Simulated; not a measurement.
# KSi2: further runs on a relaxed guess

Method: DFT PBE, scalar-relativistic, plane waves, PAW.

### 1 The starting structure

Symmetry: P4/mmm, No. 123, tetragonal system. Conventional cell: a = 3.538 Å, b = 3.538 Å, c = 5.950 Å, α = 90.00°, β = 90.00°, γ = 90.00°. K (site symmetry 4/mmm) has 8 Si at 3.46 Å and 4 K at 3.54 Å as nearest neighbours. Around Si (site symmetry mmm) lie 4 Si at 2.50 Å and 4 K at 3.46 Å.

Coordinates:

```xyz
3
Lattice="3.5376 0.0000 0.0000 0.0000 3.5376 0.0000 0.0000 0.0000 5.9497" Properties=species:S:1:pos:R:3 pbc="T T T"
K     1.7688    1.7688    2.9748
Si    0.0000    1.7688    0.0000
Si    1.7688    0.0000    0.0000
```

The cell was relaxed beforehand at this level, starting from a generated guess, and another structure or a mixture of phases may lie lower. At a tolerance of 0.05 Å it has space group P4/mmm (No. 123); it has 24.82 Å³/atom, an uncorrected energy of +0.28 eV/atom over the elements.

### 2 Static run: bands, density of states and charges

The input, input.yaml:

```yaml
crystal:
  lattice:
    - [3.5376277793, 0.0, 0.0]
    - [0.0, 3.5376277793, 0.0]
    - [0.0, 0.0, 5.9496755665]
  atoms:
    - { symbol: K, position: [0.5, 0.5, 0.5] }
    - { symbol: Si, position: [0.0, 0.5, 0.0] }
    - { symbol: Si, position: [0.5, 0.0, 0.0] }
basis:
  ecutwfc: 420
kpoints:
  mp_grid: { grid: [14, 14, 8] }
  band_path:
    path:
      - [[0.0, 0.0, 0.0], [0.0, 0.5, 0.0], [0.5, 0.5, 0.0], [0.0, 0.0, 0.0], [0.0, 0.0, 0.5], [0.0, 0.5, 0.5], [0.5, 0.5, 0.5], [0.0, 0.0, 0.5]]
      - [[0.0, 0.5, 0.0], [0.0, 0.5, 0.5]]
      - [[0.5, 0.5, 0.0], [0.5, 0.5, 0.5]]
    npoints: 14
hamiltonian:
  xc: pbe
scf:
  occupations: { method: gaussian, width: 0.1 }
  n_extra_bands: 7
output:
  forces: true
  stress: true
  eigenvalues: true
  populations: true
  dos: { projected: true, de: 0.02, nscf_kmesh: { grid: [17, 17, 10] } }
  bader: true
  write_density: true
  write_potential: true
  elf: true
  volumetric_format: npy
```

Command:

```sh
dft run input.yaml --threads 1 --pin off --max-ram 2048MiB --backend cpu --events-out ev --progress --plain --runs-dir out
```

Q: Estimate wall time and peak memory on 1 thread of Intel Xeon Platinum 8488C (Sapphire Rapids), shared host.

About 39 s, with a peak of 0.5 GiB.
